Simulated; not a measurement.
# Sr: one cell under several functionals

Aim: hold the geometry of Sr and change the functional (LDA, PBEsol, PBE), with LAPW and PAW, to see how pressure and electronic structure move.

Computed with an electronic-structure code (DFT, scalar-relativistic, functionals as named in each step, unless a step's input says otherwise).

### 1 The system as given

It takes space group Fm-3m (No. 225, cubic). The conventional cell has a = 6.067 Å, b = 6.067 Å, c = 6.067 Å, α = 90.00°, β = 90.00°, γ = 90.00°. Sr (site symmetry m-3m) has 12 Sr at 4.29 Å as nearest neighbours.

Structure file:

```
CELL_PARAMETERS angstrom
0.00000 3.03360 3.03360
3.03360 0.00000 3.03360
3.03360 3.03360 0.00000
ATOMIC_POSITIONS crystal
Sr 0.00000 0.00000 0.00000
```

### 2 LDA, LAPW

input.yaml

```yaml
crystal:
  lattice:
    - [0.0, 3.0336031291, 3.0336031291]
    - [3.0336031291, 0.0, 3.0336031291]
    - [3.0336031291, 3.0336031291, 0.0]
  atoms:
    - { symbol: Sr, position: [0.0, 0.0, 0.0] }
kpoints:
  mp_grid: { grid: [9, 9, 9] }
  band_path:
    path:
      - [0.0, 0.0, 0.0]
      - [0.5, 0.0, 0.5]
      - [0.625, 0.25, 0.625]
      - [0.375, 0.375, 0.75]
      - [0.0, 0.0, 0.0]
      - [0.5, 0.5, 0.5]
      - [0.5, 0.25, 0.75]
      - [0.5, 0.0, 0.5]
    npoints: 5
scf:
  occupations: { method: fermi_dirac, width: 0.03 }
hamiltonian:
  xc: lda
  pseudopotentials: { kind: all_electron, lapw: { basis_error: 0.00025 } }
output:
  forces: true
  stress: true
  eigenvalues: true
```

The program printed:

```text
LAPW: plane waves up to 4.706 Å⁻¹, error target 2.5e-4 eV per atom; small_component_spin mean_spin; Sr in spheres of 2.145 Å, 20 of its electrons in bands, Dirac shells []
Engine: dft
Pseudopotentials: kind: all_electron
Pseudopotential: Sr, LAPW, valence charge 20, Koelling and Harmon's equation, gaussian nucleus
Functional definition: SPW92
  exchange = slater_x
  correlation = pw_c
Crystal: 1 atoms, lattice volume = 55.835 Å³
Basis set: ecut = 84.36111898372678 eV, 113 PW (Γ), exchange–correlation at level 2
Bands: 14, of which v1, the nominal top of the filled ones, is band 10 counted from 1 (9 counted from 0)
Symmetry: 48 space group operations
Space group: Fm-3m (ITA 225), of the structure as read, at distance tolerance 3.8e-5 Å
k-points: 35 of 729
Non-local potential: Sr, projectors of the file, none
Initial density: superposition of atomic densities (chi_scale 0.1, normalization cell)
Initial wavefunctions: plane waves of lowest kinetic energy (no species holds an atomic orbital)
Functional: x = slater, c = lda
iter 1 solved again at ethr=4.32e-5 eV; its pass at ethr=1.00e-1 eV (dr2=8.64e-3 eV) is discarded
SCF iter   1: F=—  HF=-86419.284902 eV  |F-HF|=—  |Δ(HF+E_count)|=         —  Δρ=2.67e-3  dr2=8.64e-3  ethr=4.32e-5  ⟨swp⟩=3.6  Hψ=3262  notcnv=0
preconditioner: auto → none  [insulator: Δε(μ)=0.103 eV  Ē_g=3.416 eV  σ=0.030 eV  W_gap=0.70  n_scr=14 (ndim 8)  ℏωp=7.0 eV  f_vac=0.000  D(μ)=0.85/eV (n_scr^D=0)  ε∞_Penn≈5.2]
SCF iter   2: F=—  HF=-86419.287244 eV  |F-HF|=—  |Δ(HF+E_count)|=   2.34e-3  Δρ=1.34e-3  dr2=2.14e-3  ethr=4.32e-5  ⟨swp⟩=2.0  Hψ=1511  notcnv=0
iter 3 solved again at ethr=6.87e-9 eV; its pass at ethr=1.07e-5 eV (dr2=1.37e-6 eV) is discarded
SCF iter   3: F=—  HF=-86419.288134 eV  |F-HF|=—  |Δ(HF+E_count)|=   8.91e-4  Δρ=4.37e-5  dr2=1.41e-6  ethr=6.87e-9  ⟨swp⟩=3.3  Hψ=2556  notcnv=0
SCF iter   4: F=—  HF=-86419.288120 eV  |F-HF|=—  |Δ(HF+E_count)|=   1.42e-5  Δρ=2.46e-5  dr2=5.73e-7  ethr=6.87e-9  ⟨swp⟩=2.0  Hψ=1511  notcnv=0
SCF iter   5: F=-86419.288120 eV  HF=-86419.288120 eV  |F-HF|=3.14e-9  |Δ(HF+E_count)|=   2.50e-7  Δρ=3.14e-6  dr2=7.50e-9  ethr=2.86e-9  ⟨swp⟩=2.1  Hψ=1513  notcnv=0
SCF 1 converged in 5 iterations: F = -86419.288120 eV  dr2 = 7.50e-9
NSCF: frozen V_eff on 36 k-points
SCF converged after 5 iterations
Free energy (F): -86419.288120 eV
Harris-Foulkes:  -86419.288120 eV  (|F-HF|=3.14e-9)
Internal energy: -86419.285087 eV  (E = F + TS)
E sigma→0 (E₀):  -86419.286604 eV
Entropy (-TS):   -0.003033 eV (-3.033 meV/atom)
Fermi energy:    5.643910 eV
--- Per-component energies (eV) ---
  E_band       = -1311.645341
  E_kinetic    = 88953.689587
  E_xc         = -2760.232053
  E_electrostatic = -172612.742621  (all electrons and nuclei)
  E_smearing   = -0.003033  (= −TS)
  E_closure    = 0.000000  (closes the sum)
  E_atoms      = -86417.441658  (free atoms, spherical and without spin; not in F)
  Σ components = -86419.288120   (vs F -86419.288120, Δ=0.00e0)
  Basis errors (estimates in eV, not in F): energy 6.9e-5 per atom: plane waves 6.7e-5 (3.4e-5 summed), levels above the bands 5.4e-53, relativity 2.1e-10, radial functions 2.1e-6, core shells 8.8e-10; eigenvalues (radial functions only) 2.5e-7; not estimated: angular momenta, meshes, grids; target (lapw.basis_error) 2.5e-4; muffin-tin radii Sr 2.145 Å
--- Forces (eV/Å), atoms counted from 1 ---
  atom   1  Sr    -0.00000000     0.00000000    -0.00000000
  max |Σ_I F_I| component: 6.16e-33 eV/Å
--- Stress (GPa, compression-positive) ---
       -1.541872      -0.000000       0.000000
       -0.000000      -1.541872       0.000000
        0.000000       0.000000      -1.541872
  P = ⅓ Tr σ = -1.5419 GPa (-15.419 kbar)
--- Band table (eV; the first three rows and the last of 35) ---
  k-point 0: bands = ["-118.1224", "-118.1224", "-118.1224", "-118.1211", "-118.1211", "-30.9106", "-12.8222", "-12.8222", "-12.8222", "1.9974", "7.8819", "7.8819", "7.8819", "9.3130"]
  k-point 1: bands = ["-118.1224", "-118.1224", "-118.1224", "-118.1211", "-118.1211", "-30.9091", "-12.8451", "-12.8253", "-12.8253", "2.1934", "7.6018", "7.9686", "7.9686", "9.2058"]
  k-point 2: bands = ["-118.1224", "-118.1224", "-118.1224", "-118.1211", "-118.1211", "-30.9052", "-12.9022", "-12.8331", "-12.8331", "2.7477", "7.0126", "8.0542", "8.0542", "9.1940"]
  k-point 34: bands = ["-118.1224", "-118.1224", "-118.1224", "-118.1211", "-118.1211", "-30.8933", "-12.9589", "-12.9350", "-12.8885", "5.5950", "6.2113", "6.2558", "7.9903", "10.2766"]
```

Run time: 2.5 s. Hardware: 1 thread, shared host.

Read from it: pressure -1.54 GPa; no gap.

### 3 LDA, PAW

input.yaml: that of step 2 with these lines changed.

```diff
@@ -24,3 +24,3 @@
   xc: lda
-  pseudopotentials: { kind: all_electron, lapw: { basis_error: 0.00025 } }
+  pseudopotentials: { kind: paw }
 output:
@@ -29 +29,2 @@
   eigenvalues: true
+  efg: { contact_densities: true }
```

The program printed:

```text
Sr: output.efg is read without spin–orbit coupling, which moves field gradients at and beside such atoms by some per cent and up to a factor of two; PAW files take it under magnetization.noncollinear and magnetization.spin_orbit
[... 1 set-up line as earlier in the session ...]
Pseudopotentials: kind: paw
Pseudopotential: Sr, paw, valence charge 10, recommended cutoff 420 eV (normal)
[... 3 set-up lines as earlier in the session ...]
Crystal: 1 atoms, lattice volume = 55.835 Å³
Basis set: ecut = 420 eV, 1067 PW (Γ)
Bands: 9, of which v1, the nominal top of the filled ones, is band 5 counted from 1 (4 counted from 0)
[... 2 set-up lines as earlier in the session ...]
k-points: 35 of 729
Non-local potential: Sr, projectors of the file, l = 0: 3, l = 1: 2, l = 2: 2
PAW form: soft (Blöchl's): semilocal exchange-correlation on the pseudo side does not see the compensation charge
PAW frozen core: Sr, regenerated for the run's functional, and the local potential with it (the file was generated under x = pbe(κ = 0.804, μ = 0.2195149727645171), c = pbe(β = 0.06672455060314922))
PAW one-centre angular grid: Sr, 110 points (default); XC on 64 Gauss nodes
Initial density: superposition of atomic densities (neutral atoms: chi_scale 0, normalization atom), corrected by the library's trained network
Initial wavefunctions: pseudopotential atomic-orbital guess
[... 1 set-up line as earlier in the session ...]
SCF iter   1: F=—  HF=-3444.277191 eV  |F-HF|=—  |Δ(HF+E_count)|=         —  Δρ=3.24e-3  dr2=2.01e-3  ethr=1.77e-3  ⟨swp⟩=7.2  Hψ=2793  notcnv=0
preconditioner: auto → none  [insulator: Δε(μ)=0.097 eV  Ē_g=3.413 eV  σ=0.030 eV  W_gap=0.67  n_scr=8 (ndim 8)  ℏωp=7.0 eV  f_vac=0.000  D(μ)=0.90/eV (n_scr^D=0)  ε∞_Penn≈5.2]
SCF iter   2: F=—  HF=-3444.277407 eV  |F-HF|=—  |Δ(HF+E_count)|=   2.17e-4  Δρ=1.44e-3  dr2=4.40e-4  ethr=2.01e-5  ⟨swp⟩=2.2  Hψ=832  notcnv=0
SCF iter   3: F=—  HF=-3444.277472 eV  |F-HF|=—  |Δ(HF+E_count)|=   6.44e-5  Δρ=1.55e-4  dr2=1.14e-5  ethr=4.40e-6  ⟨swp⟩=2.0  Hψ=488  notcnv=0
SCF iter   4: F=—  HF=-3444.277467 eV  |F-HF|=—  |Δ(HF+E_count)|=   4.32e-6  Δρ=4.97e-5  dr2=1.22e-6  ethr=1.14e-7  ⟨swp⟩=2.0  Hψ=491  notcnv=0
iter 5 did not close the SCF: its close was put off for the readings that it lacked (scf_convergence_deferred on its scf_iter line)
SCF iter   5: F=-3444.277467 eV  HF=-3444.277467 eV  |F-HF|=1.46e-10  |Δ(HF+E_count)|=   5.48e-7  Δρ=2.16e-6  dr2=6.54e-10  ethr=1.22e-8  ⟨swp⟩=2.0  Hψ=476  notcnv=0
SCF iter   6: F=-3444.277467 eV  HF=-3444.277467 eV  |F-HF|=1.27e-11  |Δ(HF+E_count)|=  9.20e-10  Δρ=1.98e-7  dr2=2.20e-11  ethr=6.54e-12  ⟨swp⟩=2.2  Hψ=1079  notcnv=0
SCF 1 converged in 6 iterations: F = -3444.277467 eV  dr2 = 2.20e-11
NSCF: frozen V_eff on 36 k-points
SCF converged after 6 iterations
Free energy (F): -3444.277467 eV
Harris-Foulkes:  -3444.277467 eV  (|F-HF|=1.27e-11)
Internal energy: -3444.274428 eV  (E = F + TS)
E sigma→0 (E₀):  -3444.275947 eV
Entropy (-TS):   -0.003039 eV (-3.039 meV/atom)
Fermi energy:    4.760990 eV
--- Per-component energies (eV) ---
  E_band       = -139.270007
  E_kinetic    = 241.227309
  E_local      = -779.558879  (includes V_loc(G=0)·N_el)
  E_nonlocal   = 207.052950
  E_hartree    = 196.940029
  E_xc         = -168.977215
  E_vxc        = -158.403175  (∫ρ·V_xc dr)
  E_paw        = -2597.177067  (= ΣΔE_a)
  E_vpaw       = -43.468178  (= ΣTr[D̂ρ^β])
  E_aug_tail   = -0.000002  (compensation charges beyond the density's cutoff)
  E_ewald      = -544.075688
  E_core_change = 0.294135  (= ΣΔE_core)
  E_smearing   = -0.003039  (= −TS)
  E_closure    = -0.000000  (closes the sum)
  Σ components = -3444.277467   (vs F -3444.277467, Δ=0.00e0)
--- Forces (eV/Å), atoms counted from 1 ---
  atom   1  Sr    -0.00000000    -0.00000000    -0.00000000
  max |Σ_I F_I| component: 3.12e-31 eV/Å
--- Stress (GPa, compression-positive) ---
       -1.541579       0.000000       0.000000
        0.000000      -1.541579       0.000000
       -0.000000      -0.000000      -1.541579
  P = ⅓ Tr σ = -1.5416 GPa (-15.416 kbar)
--- PAW observables at the nuclei: V_zz in 10²¹ V/m², potentials from the cell's mean, atoms counted from 1 ---
  atom   1  Sr V_zz =    +0.000000   η = 0.0000   by run symmetry: forbidden
            electrostatic potential = -5503.753714 V   contact ρ = 399289.943516 e/Å³
--- Band table (eV; the first three rows and the last of 35) ---
  k-point 0: bands = ["-31.7967", "-13.7065", "-13.7065", "-13.7065", "1.1143", "6.9996", "6.9996", "6.9996", "8.4308"]
  k-point 1: bands = ["-31.7951", "-13.7293", "-13.7096", "-13.7096", "1.3103", "6.7195", "7.0863", "7.0863", "8.3236"]
  k-point 2: bands = ["-31.7912", "-13.7865", "-13.7174", "-13.7174", "1.8646", "6.1302", "7.1719", "7.1719", "8.3118"]
  k-point 34: bands = ["-31.7794", "-13.8431", "-13.8192", "-13.7728", "4.7122", "5.3285", "5.3730", "7.1080", "9.3945"]
```

Wall time 2.3 s (1 thread, shared host).

Read from it: pressure -1.54 GPa; no gap.

### 4 PBEsol, LAPW

input.yaml: that of step 3 with these lines changed.

```diff
@@ -23,4 +23,4 @@
 hamiltonian:
-  xc: lda
-  pseudopotentials: { kind: paw }
+  xc: pbesol
+  pseudopotentials: { kind: all_electron, lapw: { basis_error: 0.00025 } }
 output:
@@ -29,2 +29 @@
   eigenvalues: true
-  efg: { contact_densities: true }
```

The program printed:

```text
LAPW: plane waves up to 4.699 Å⁻¹, error target 2.5e-4 eV per atom; small_component_spin mean_spin; Sr in spheres of 2.145 Å, 20 of its electrons in bands, Dirac shells []
[... 3 set-up lines as earlier in the session ...]
Functional definition: PBEsol
  exchange = pbesol_x
  correlation = pbesol_c
Crystal: 1 atoms, lattice volume = 55.835 Å³
Basis set: ecut = 84.14016639791467 eV, 113 PW (Γ), exchange–correlation at level 2
Bands: 14, of which v1, the nominal top of the filled ones, is band 10 counted from 1 (9 counted from 0)
[... 2 set-up lines as earlier in the session ...]
k-points: 35 of 729
[... 3 set-up lines as earlier in the session ...]
Functional: x = pbesol(κ = 0.804, μ = 0.12345679012345678), c = pbesol(β = 0.046)
iter 1 solved again at ethr=5.73e-5 eV; its pass at ethr=1.00e-1 eV (dr2=1.15e-2 eV) is discarded
SCF iter   1: F=—  HF=-86467.098205 eV  |F-HF|=—  |Δ(HF+E_count)|=         —  Δρ=3.04e-3  dr2=1.14e-2  ethr=5.73e-5  ⟨swp⟩=3.5  Hψ=3226  notcnv=0
preconditioner: auto → none  [insulator: Δε(μ)=0.082 eV  Ē_g=3.468 eV  σ=0.030 eV  W_gap=0.59  n_scr=14 (ndim 8)  ℏωp=7.0 eV  f_vac=0.000  D(μ)=1.20/eV (n_scr^D=8)  ε∞_Penn≈5.1]
SCF iter   2: F=—  HF=-86467.101165 eV  |F-HF|=—  |Δ(HF+E_count)|=   2.96e-3  Δρ=1.48e-3  dr2=2.68e-3  ethr=5.72e-5  ⟨swp⟩=2.0  Hψ=1510  notcnv=0
iter 3 solved again at ethr=9.78e-9 eV; its pass at ethr=1.34e-5 eV (dr2=1.96e-6 eV) is discarded
SCF iter   3: F=—  HF=-86467.102388 eV  |F-HF|=—  |Δ(HF+E_count)|=   1.22e-3  Δρ=5.17e-5  dr2=1.94e-6  ethr=9.78e-9  ⟨swp⟩=3.2  Hψ=2547  notcnv=0
SCF iter   4: F=—  HF=-86467.102378 eV  |F-HF|=—  |Δ(HF+E_count)|=   1.03e-5  Δρ=2.58e-5  dr2=6.19e-7  ethr=9.71e-9  ⟨swp⟩=2.0  Hψ=1511  notcnv=0
SCF iter   5: F=-86467.102379 eV  HF=-86467.102379 eV  |F-HF|=2.92e-8  |Δ(HF+E_count)|=   9.25e-7  Δρ=3.73e-6  dr2=9.92e-9  ethr=3.09e-9  ⟨swp⟩=2.0  Hψ=1511  notcnv=0
SCF 1 converged in 5 iterations: F = -86467.102379 eV  dr2 = 9.92e-9
NSCF: frozen V_eff on 36 k-points
SCF converged after 5 iterations
Free energy (F): -86467.102379 eV
Harris-Foulkes:  -86467.102379 eV  (|F-HF|=2.92e-8)
Internal energy: -86467.098442 eV  (E = F + TS)
E sigma→0 (E₀):  -86467.100411 eV
Entropy (-TS):   -0.003937 eV (-3.937 meV/atom)
Fermi energy:    5.751480 eV
--- Per-component energies (eV) ---
  E_band       = -1307.342650
  E_kinetic    = 89024.317974
  E_xc         = -2808.811461
  E_electrostatic = -172682.604955  (all electrons and nuclei)
  E_smearing   = -0.003937  (= −TS)
  E_closure    = 0.000000  (closes the sum)
  E_atoms      = -86465.300749  (free atoms, spherical and without spin; not in F)
  Σ components = -86467.102379   (vs F -86467.102379, Δ=0.00e0)
  Basis errors (estimates in eV, not in F): energy 6.9e-5 per atom: plane waves 6.5e-5 (3.3e-5 summed), levels above the bands 1.5e-54, relativity 1.2e-8, radial functions 3.5e-6, core shells 8.6e-10; eigenvalues (radial functions only) 2.4e-7; not estimated: angular momenta, meshes, grids; target (lapw.basis_error) 2.5e-4; muffin-tin radii Sr 2.145 Å
--- Forces (eV/Å), atoms counted from 1 ---
  atom   1  Sr    -0.00000000     0.00000000    -0.00000000
  max |Σ_I F_I| component: 1.34e-32 eV/Å
--- Stress (GPa, compression-positive) ---
       -0.834376       0.000000      -0.000000
        0.000000      -0.834376       0.000000
       -0.000000       0.000000      -0.834376
  P = ⅓ Tr σ = -0.8344 GPa (-8.344 kbar)
--- Band table (eV; the first three rows and the last of 35) ---
  k-point 0: bands = ["-117.8235", "-117.8235", "-117.8235", "-117.8222", "-117.8222", "-30.7852", "-12.6888", "-12.6888", "-12.6888", "2.1276", "8.0854", "8.0854", "8.0854", "9.5369"]
  k-point 1: bands = ["-117.8235", "-117.8235", "-117.8235", "-117.8222", "-117.8222", "-30.7836", "-12.7114", "-12.6919", "-12.6919", "2.3228", "7.7916", "8.1718", "8.1718", "9.4251"]
  k-point 2: bands = ["-117.8235", "-117.8235", "-117.8235", "-117.8222", "-117.8222", "-30.7798", "-12.7679", "-12.6996", "-12.6996", "2.8751", "7.1762", "8.2554", "8.2554", "9.4083"]
  k-point 34: bands = ["-117.8235", "-117.8235", "-117.8235", "-117.8222", "-117.8222", "-30.7681", "-12.8239", "-12.8002", "-12.7543", "5.7123", "6.3456", "6.3904", "8.1828", "10.4874"]
```

Wall time 2.6 s (1 thread, shared host).

This run gives: pressure -0.83 GPa; no gap.

### 5 PBEsol, PAW

input.yaml: that of step 4 with these lines changed.

```diff
@@ -24,3 +24,3 @@
   xc: pbesol
-  pseudopotentials: { kind: all_electron, lapw: { basis_error: 0.00025 } }
+  pseudopotentials: { kind: paw }
 output:
@@ -29 +29,2 @@
   eigenvalues: true
+  efg: { contact_densities: true }
```

The program printed:

```text
Sr: output.efg is read without spin–orbit coupling, which moves field gradients at and beside such atoms by some per cent and up to a factor of two; PAW files take it under magnetization.noncollinear and magnetization.spin_orbit
[... 6 set-up lines as earlier in the session ...]
Crystal: 1 atoms, lattice volume = 55.835 Å³
Basis set: ecut = 420 eV, 1067 PW (Γ), exchange–correlation on 60×60×60 points (8 copies of the dense FFT grid, shifted against one another)
Bands: 9, of which v1, the nominal top of the filled ones, is band 5 counted from 1 (4 counted from 0)
[... 2 set-up lines as earlier in the session ...]
k-points: 35 of 729
[... 7 set-up lines as earlier in the session ...]
SCF iter   1: F=—  HF=-3492.201636 eV  |F-HF|=—  |Δ(HF+E_count)|=         —  Δρ=1.21e-3  dr2=5.39e-4  ethr=1.77e-3  ⟨swp⟩=7.3  Hψ=2812  notcnv=0
preconditioner: auto → none  [insulator: Δε(μ)=0.078 eV  Ē_g=3.464 eV  σ=0.030 eV  W_gap=0.57  n_scr=8 (ndim 8)  ℏωp=7.0 eV  f_vac=0.000  D(μ)=1.25/eV (n_scr^D=8)  ε∞_Penn≈5.1]
SCF iter   2: F=—  HF=-3492.202110 eV  |F-HF|=—  |Δ(HF+E_count)|=   4.74e-4  Δρ=4.11e-4  dr2=5.44e-5  ethr=5.39e-6  ⟨swp⟩=2.9  Hψ=945  notcnv=0
SCF iter   3: F=—  HF=-3492.202143 eV  |F-HF|=—  |Δ(HF+E_count)|=   3.30e-5  Δρ=1.23e-4  dr2=4.67e-6  ethr=5.44e-7  ⟨swp⟩=1.2  Hψ=345  notcnv=0
iter 4 did not close the SCF: its close was put off for the readings that it lacked (scf_convergence_deferred on its scf_iter line)
SCF iter   4: F=-3492.202145 eV  HF=-3492.202145 eV  |F-HF|=4.54e-9  |Δ(HF+E_count)|=   2.26e-6  Δρ=1.21e-5  dr2=4.03e-8  ethr=4.67e-8  ⟨swp⟩=1.1  Hψ=326  notcnv=0
iter 5 did not close the SCF: its close was put off for the readings that it lacked (scf_convergence_deferred on its scf_iter line)
SCF iter   5: F=-3492.202145 eV  HF=-3492.202145 eV  |F-HF|=8.74e-10  |Δ(HF+E_count)|=   3.53e-9  Δρ=2.44e-6  dr2=2.24e-9  ethr=4.03e-10  ⟨swp⟩=2.5  Hψ=499  notcnv=0
SCF iter   6: F=-3492.202145 eV  HF=-3492.202145 eV  |F-HF|=1.50e-11  |Δ(HF+E_count)|=  3.39e-10  Δρ=3.05e-7  dr2=2.93e-11  ethr=2.24e-11  ⟨swp⟩=2.3  Hψ=1177  notcnv=0
SCF 1 converged in 6 iterations: F = -3492.202145 eV  dr2 = 2.93e-11
NSCF: frozen V_eff on 36 k-points
SCF converged after 6 iterations
Free energy (F): -3492.202145 eV
Harris-Foulkes:  -3492.202145 eV  (|F-HF|=1.50e-11)
Internal energy: -3492.198207 eV  (E = F + TS)
E sigma→0 (E₀):  -3492.200176 eV
Entropy (-TS):   -0.003938 eV (-3.938 meV/atom)
Fermi energy:    4.869573 eV
--- Per-component energies (eV) ---
  E_band       = -137.935147
  E_kinetic    = 241.131147
  E_local      = -776.339078  (includes V_loc(G=0)·N_el)
  E_nonlocal   = 204.269745
  E_hartree    = 196.537772
  E_xc         = -169.287656
  E_vxc        = -158.351875  (∫ρ·V_xc dr)
  E_paw        = -2644.568794  (= ΣΔE_a)
  E_vpaw       = -41.720512  (= ΣTr[D̂ρ^β])
  E_aug_tail   = -0.000001  (compensation charges beyond the density's cutoff)
  E_ewald      = -544.075688
  E_core_change = 0.134347  (= ΣΔE_core)
  E_smearing   = -0.003938  (= −TS)
  E_closure    = -0.000000  (closes the sum)
  Σ components = -3492.202145   (vs F -3492.202145, Δ=0.00e0)
--- Forces (eV/Å), atoms counted from 1 ---
  atom   1  Sr     0.00000000     0.00000000     0.00000000
  max |Σ_I F_I| component: 1.40e-31 eV/Å
--- Stress (GPa, compression-positive) ---
       -0.834284      -0.000000       0.000000
       -0.000000      -0.834284       0.000000
        0.000000      -0.000000      -0.834284
  P = ⅓ Tr σ = -0.8343 GPa (-8.343 kbar)
--- PAW observables at the nuclei: V_zz in 10²¹ V/m², potentials from the cell's mean, atoms counted from 1 ---
  atom   1  Sr V_zz =    +0.000000   η = 0.0000   by run symmetry: forbidden
            electrostatic potential = -5503.440173 V   contact ρ = 400404.542468 e/Å³
--- Band table (eV; the first three rows and the last of 35) ---
  k-point 0: bands = ["-31.6677", "-13.5710", "-13.5710", "-13.5710", "1.2456", "7.2036", "7.2036", "7.2036", "8.6551"]
  k-point 1: bands = ["-31.6662", "-13.5936", "-13.5740", "-13.5740", "1.4407", "6.9098", "7.2900", "7.2900", "8.5433"]
  k-point 2: bands = ["-31.6623", "-13.6501", "-13.5817", "-13.5817", "1.9931", "6.2944", "7.3736", "7.3736", "8.5265"]
  k-point 34: bands = ["-31.6506", "-13.7060", "-13.6824", "-13.6365", "4.8304", "5.4637", "5.5086", "7.3012", "9.6058"]
```

Wall time 2.4 s (1 thread, shared host).

In short: pressure -0.83 GPa; no gap.

(Part 1 of 2 ends here.)
